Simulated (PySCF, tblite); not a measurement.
# H2Se: changes of charge, electronic excitations, part 2 of 2

tblite 0.8.0 and PySCF 2.14.0. Atoms count from 0.

### 12 Single point (H2Se): wB97X-D3(BJ)/ma-def2-TZVP

Geometry: PBE0-D3(BJ)/def2-SVP, that of another charge or spin state.

What the job is given:

```
{"job": {"kind": "sp", "xc": "wB97X", "basis": "ma-def2-TZVP", "d3": "d3bj", "grid": 2}, "charge": 0, "multiplicity": 1}
Se     0.023308     0.685635    -0.011490
H     -1.057986    -0.335077    -0.038978
H      1.080244    -0.360562    -0.001308
```

The program printed:

```text
coarse grid: 12280 points
cycle   1  E = -2402.6633883660  dE = -1.038e+00  |g| = 2.904e-01  |ddm| = 1.204e+00
cycle   2  E = -2402.6770768167  dE = -1.369e-02  |g| = 1.586e-01  |ddm| = 2.606e-01
cycle   3  E = -2402.6797385460  dE = -2.662e-03  |g| = 1.577e-02  |ddm| = 7.911e-02
cycle   4  E = -2402.6798306273  dE = -9.208e-05  |g| = 7.910e-03  |ddm| = 2.130e-02
cycle   5  E = -2402.6798481527  dE = -1.753e-05  |g| = 1.554e-03  |ddm| = 8.635e-03
cycle   6  E = -2402.6798495752  dE = -1.422e-06  |g| = 1.788e-04  |ddm| = 3.239e-03
final grid: 23824 points
cycle   7  E = -2402.6798666203  dE = -1.880e-08  |g| = 8.951e-05  |ddm| = 3.941e-04
cycle   8  E = -2402.6798666226  dE = -2.309e-09  |g| = 6.591e-05  |ddm| = 1.187e-04
converged SCF energy = -2402.6798666226
```

It took 0.56 s on 1 thread of Intel Xeon Platinum 8488C, shared host; peak memory 0.46 GiB.

### 13 Single point (H2Se+ (doublet), [SeH2+]): wB97X-D3(BJ)/ma-def2-TZVP

Geometry: PBE0-D3(BJ)/def2-SVP.

What the job is given:

```
{"job": {"kind": "sp", "xc": "wB97X", "basis": "ma-def2-TZVP", "d3": "d3bj", "grid": 2}, "charge": 1, "multiplicity": 2}
Se     0.023308     0.685635    -0.011490
H     -1.057986    -0.335077    -0.038978
H      1.080244    -0.360562    -0.001308
```

The program printed:

```text
final grid: 23824 points
cycle   1  E = -2402.3109304042  dE = -3.082e-02  |g| = 1.512e-01  |ddm| = 4.043e-01
cycle   2  E = -2402.3138709012  dE = -2.940e-03  |g| = 1.263e-01  |ddm| = 1.661e-01
cycle   3  E = -2402.3161611983  dE = -2.290e-03  |g| = 5.226e-03  |ddm| = 5.187e-02
cycle   4  E = -2402.3161872912  dE = -2.609e-05  |g| = 1.786e-03  |ddm| = 7.797e-03
cycle   5  E = -2402.3161912121  dE = -3.921e-06  |g| = 4.447e-04  |ddm| = 3.801e-03
cycle   6  E = -2402.3161915460  dE = -3.339e-07  |g| = 1.927e-04  |ddm| = 7.402e-04
cycle   7  E = -2402.3161916419  dE = -9.587e-08  |g| = 5.222e-05  |ddm| = 5.066e-04
cycle   8  E = -2402.3161916500  dE = -8.103e-09  |g| = 7.921e-06  |ddm| = 1.726e-04
converged SCF energy = -2402.3161916500
```

Wall time 0.97 s (1 thread of Intel Xeon Platinum 8488C, shared host); peak memory 0.46 GiB.

### 14 Single point (H2Se): wB97X-D3(BJ)/ma-def2-TZVP in acetonitrile

Geometry: PBE0-D3(BJ)/def2-SVP.

What the job is given:

```
{"job": {"kind": "sp", "xc": "wB97X", "basis": "ma-def2-TZVP", "d3": "d3bj", "grid": 2, "solvent": "acetonitrile"}, "charge": 0, "multiplicity": 1}
Se     0.010444     0.683352    -0.005529
H     -1.044300    -0.339688    -0.019711
H      1.056388    -0.348767    -0.000925
```

The program printed:

```text
final grid: 23824 points
cycle   1  E = -2402.6839936510  dE = -3.810e-04  |g| = 8.980e-03  |ddm| = 5.461e-02
cycle   2  E = -2402.6840378714  dE = -4.422e-05  |g| = 4.600e-03  |ddm| = 2.220e-02
cycle   3  E = -2402.6840444857  dE = -6.614e-06  |g| = 2.215e-03  |ddm| = 6.738e-03
cycle   4  E = -2402.6840465476  dE = -2.062e-06  |g| = 4.371e-04  |ddm| = 4.848e-03
cycle   5  E = -2402.6840467191  dE = -1.715e-07  |g| = 5.514e-05  |ddm| = 1.699e-03
cycle   6  E = -2402.6840467222  dE = -3.063e-09  |g| = 5.105e-06  |ddm| = 2.302e-04
converged SCF energy = -2402.6840467222
```

Run time: 0.51 s. Hardware: 1 thread of Intel Xeon Platinum 8488C, shared host; peak memory 0.46 GiB.

### 15 Single point (H2Se+ (doublet), [SeH2+]): wB97X-D3(BJ)/ma-def2-TZVP in acetonitrile

Geometry: PBE0-D3(BJ)/def2-SVP.

What the job is given:

```
{"job": {"kind": "sp", "xc": "wB97X", "basis": "ma-def2-TZVP", "d3": "d3bj", "grid": 2, "solvent": "acetonitrile"}, "charge": 1, "multiplicity": 2}
Se     0.023308     0.685635    -0.011490
H     -1.057986    -0.335077    -0.038978
H      1.080244    -0.360562    -0.001308
```

The program printed:

```text
final grid: 23824 points
cycle   1  E = -2402.4298940108  dE = -3.867e-04  |g| = 5.872e-03  |ddm| = 2.846e-02
cycle   2  E = -2402.4299246737  dE = -3.066e-05  |g| = 2.102e-03  |ddm| = 1.048e-02
cycle   3  E = -2402.4299279491  dE = -3.275e-06  |g| = 1.179e-03  |ddm| = 3.218e-03
cycle   4  E = -2402.4299285973  dE = -6.483e-07  |g| = 2.326e-04  |ddm| = 1.489e-03
cycle   5  E = -2402.4299286645  dE = -6.718e-08  |g| = 2.881e-05  |ddm| = 6.809e-04
cycle   6  E = -2402.4299286660  dE = -1.491e-09  |g| = 3.384e-06  |ddm| = 9.149e-05
converged SCF energy = -2402.4299286660
```

Run time: 0.79 s. Hardware: 1 thread of Intel Xeon Platinum 8488C, shared host; peak memory 0.46 GiB.

### 16 Changes of charge: wB97X-D3(BJ)/ma-def2-TZVP

This step combines the energies above: geometries from PBE0-D3(BJ)/def2-SVP, zero-point and thermal terms from PBE0-D3(BJ)/def2-SVP.

What the job is given:

```
{"job": {"kind": "rx", "dirs": [1], "geom": {"xc": "PBE0", "basis": "def2-SVP", "d3": "d3bj", "grid": 1}, "hess": 1, "level": {"xc": "wB97X", "basis": "ma-def2-TZVP", "d3": "d3bj", "solvents": ["acetonitrile"]}}, "charge": 0, "multiplicity": 1}
Se     0.010444     0.683352    -0.005529
H     -1.044300    -0.339688    -0.019711
H      1.056388    -0.348767    -0.000925
```

Output (the driver's rows laid out field by field):

```text
ionisation and electron attachment, wB97X-D3(BJ)/ma-def2-TZVP // PBE0-D3(BJ)/def2-SVP

row 1
  change                  oxidation
  charge                  1
  multiplicity            2
  vertical_ev             9.9097
  vertical_s2             0.753
  formula                 H2Se
  smiles                  [SeH2+]
  kept                    yes
  pieces                  1
  point_group             C2v
  adiabatic_electronic_ev 9.9086
  adiabatic_ev            9.8979
  free_energy_ev          9.8791
  s2                      0.753
  bonds_moved             0 1 1.469 1.487; 0 2 1.469 1.487
  spin_on                 0 Se 1.041
  charge_moved            0 Se 0.808; 1 H 0.096; 2 H 0.096
  vertical_back_ev        9.8961
  relaxation_parent_ev    0.0125
  relaxation_ion_ev       0.0011
  reorganisation_ev       0.0136
  solution                solvent acetonitrile, absolute_potential_v 6.8854, solvation_parent_kj -9.77, solvation_ion_kj -298.62
```

Run time: 22 s. Hardware: 1 thread of Intel Xeon Platinum 8488C, shared host; peak memory 0.46 GiB.

Energy taken up on oxidation, or given off on reduction (eV; adiabatic with zero-point energy):

| change | product | vertical | adiabatic | free energy | reorganisation | ⟨S²⟩ |
| --- | --- | --- | --- | --- | --- | --- |
| oxidation (multiplicity 2) | [SeH2+] | 9.91 | 9.90 | 9.88 | 0.01 | 0.75 |

On oxidation to multiplicity 2 charge changes most on Se0 (+0.81 e), H1 (+0.10 e), H2 (+0.10 e); the spin sits on Se0 (1.04); the bond Se0–H1 goes from 1.469 to 1.487 Å; the absolute potential is 6.89 V in acetonitrile.

### 17 Electronic excitations: TDDFT B3LYP/def2-SVPD

What the job is given:

```
{"job": {"kind": "uv", "xc": "B3LYP", "basis": "def2-SVPD", "nstates": 6, "ntriplets": 0}, "charge": 0, "multiplicity": 1}
Se     0.010444     0.683352    -0.005529
H     -1.044300    -0.339688    -0.019711
H      1.056388    -0.348767    -0.000925
```

Level: TDDFT B3LYP/def2-SVPD, vertical, gas phase, core orbitals frozen in the response.

The program printed:

```text
coarse grid: 12280 points
cycle   1  E = -2402.4895867393  dE = -9.543e-01  |g| = 1.717e-01  |ddm| = 1.526e+00
cycle   2  E = -2402.4918540842  dE = -2.267e-03  |g| = 1.146e-01  |ddm| = 4.230e-01
cycle   3  E = -2402.4962467993  dE = -4.393e-03  |g| = 3.432e-02  |ddm| = 2.068e-01
cycle   4  E = -2402.4964949462  dE = -2.481e-04  |g| = 2.742e-03  |ddm| = 4.342e-02
cycle   5  E = -2402.4964961317  dE = -1.186e-06  |g| = 8.100e-04  |ddm| = 4.208e-03
final grid: 23824 points
cycle   6  E = -2402.4964597363  dE = -8.257e-08  |g| = 6.996e-04  |ddm| = 1.704e-03
cycle   7  E = -2402.4964597763  dE = -4.009e-08  |g| = 6.148e-04  |ddm| = 1.299e-03
cycle   8  E = -2402.4964598436  dE = -6.725e-08  |g| = 2.565e-05  |ddm| = 5.433e-04
cycle   9  E = -2402.4964598438  dE = -1.919e-10  |g| = 1.751e-06  |ddm| = 3.001e-05
converged SCF energy = -2402.4964598438

Static polarisability (au): isotropic 31.689, principal 31.197 31.210 32.659

Singlet excitations
state   eV       nm        f      main configurations
  1   5.2304    237.0   0.00000   H->L+1 1.00
  2   5.3923    229.9   0.05787   H->L 1.00
  3   6.9864    177.5   0.00000   H->L+2 1.00
  4   7.1459    173.5   0.00099   H->L+3 0.99
  5   7.6384    162.3   0.00284   H->L+4 0.97
  6   8.0715    153.6   0.19154   H->L+5 0.79, H->L+6 0.19
```

It took 0.89 s on 1 thread of Intel Xeon Platinum 8488C, shared host; peak memory 0.47 GiB.

Frontier orbitals and where they lie:

| orbital | eV | atoms |
| --- | --- | --- |
| HOMO−3 | -19.59 | Se0 61 %, H2 19 %, H1 19 % |
| HOMO−2 | -11.57 | Se0 54 %, H2 23 %, H1 23 % |
| HOMO−1 | -9.87 | Se0 73 %, H1 13 %, H2 13 % |
| HOMO | -6.89 | Se0 85 %, H2 8 %, H1 8 % |
| LUMO | -0.44 | Se0 70 %, H1 15 %, H2 15 % |
| LUMO+1 | -0.28 | Se0 66 %, H2 17 %, H1 17 % |
| LUMO+2 | 1.06 | Se0 89 %, H2 5 %, H1 5 % |

With each of the 6 states as a Gaussian band of 0.4 eV half-width at 1/e, the curve within the window shown has maxima at 230 nm (ε 2,300), 154 nm (ε 7,800) L/(mol cm). Beyond the last state computed it falls off for lack of states. The curve at chosen wavelengths:

```tsv
nm	ε (L/mol/cm)
148	4423
153	7752
158	5671
162	2658
167	655
172	145
177	50
181	26
186	10
191	4
196	11
200	41
205	164
210	465
215	988
219	1504
224	2072
229	2338
234	2212
238	1891
243	1374
248	884
253	511
257	308
262	152
267	69
```

Ground-state properties from the same run:

| property | computed |
| --- | --- |
| dipole moment (D) | 0.67 |
| polarisability (Å³) | 4.70 |
| HOMO–LUMO gap (eV) | 6.45 |
| −ε(HOMO) (eV) | 6.89 |

### 18 Spectra of the species

What the job is given:

```
{"job": {"kind": "rx", "dirs": [1], "geom": {"xc": "PBE0", "basis": "def2-SVP", "d3": "d3bj", "grid": 1}, "hess": 1, "level": {"xc": "wB97X", "basis": "ma-def2-TZVP", "d3": "d3bj", "solvents": ["acetonitrile"]}, "spectra": true}, "charge": 0, "multiplicity": 1}
Se     0.010444     0.683352    -0.005529
H     -1.044300    -0.339688    -0.019711
H      1.056388    -0.348767    -0.000925
```

The program printed:

```text
uv [SeH2] +0: TDDFT B3LYP/def2-SVPD, vertical, gas phase, core orbitals frozen in the response
```

Run time: 0.95 s. Hardware: 1 thread of Intel Xeon Platinum 8488C, shared host; peak memory 0.47 GiB.

This step only lists the spectra that were run on the species above.

### 19 Summary of results

The summary covers parts 1 to 2.

| quantity | value |
| --- | --- |
| strongest single infrared mode (GFN2-xTB) | 2121 cm⁻¹, 392 km/mol |
| zero-point energy (GFN2-xTB) | 7.4 kcal/mol |
| point group | C2v |
| rotational constants (main isotopes) | 243.43, 227.25, 117.53 GHz |
| ionisation energy (wB97X-D3(BJ)/ma-def2-TZVP) | vertical 9.91 eV, adiabatic 9.90 eV |
| lowest singlet (B3LYP/def2-SVPD) | 5.23 eV (237 nm), f = 0.000 |
| brightest single state of those computed | state 6, 8.07 eV, f = 0.192 |

In words: All 3 modes are real, so the xTB geometry is a minimum. The strongest single mode, at 2121 cm⁻¹, moves mainly H1 and H2. Unscaled tight-binding wavenumbers are off by several per cent, some by more. Its intensities can rank the bands wrongly. The optimisation took 3 steps and gained 0.024 eV; among the close pairs (by a distance rule), Se0–H1 changed most, from 1.437 to 1.469 Å (PBE0/def2-SVP). Steps that list no spin-orbit terms leave them out, which matters at and beside the heavy atoms. At wB97X-D3(BJ)/ma-def2-TZVP, relaxation with the zero-point term after oxidation moves the energy taken up from 9.91 eV (vertical) to 9.90 eV (adiabatic, with zero-point energy). The lowest singlet, at 5.23 eV, is HOMO→LUMO+1 1.00 and is dark; of the 6 states computed, the strongest absorption comes from state 6 at 8.07 eV (the last computed, so partners may be missing). States above −ε(HOMO) lie where TDDFT describes them poorly and they hang on the basis; the brightest is among them.
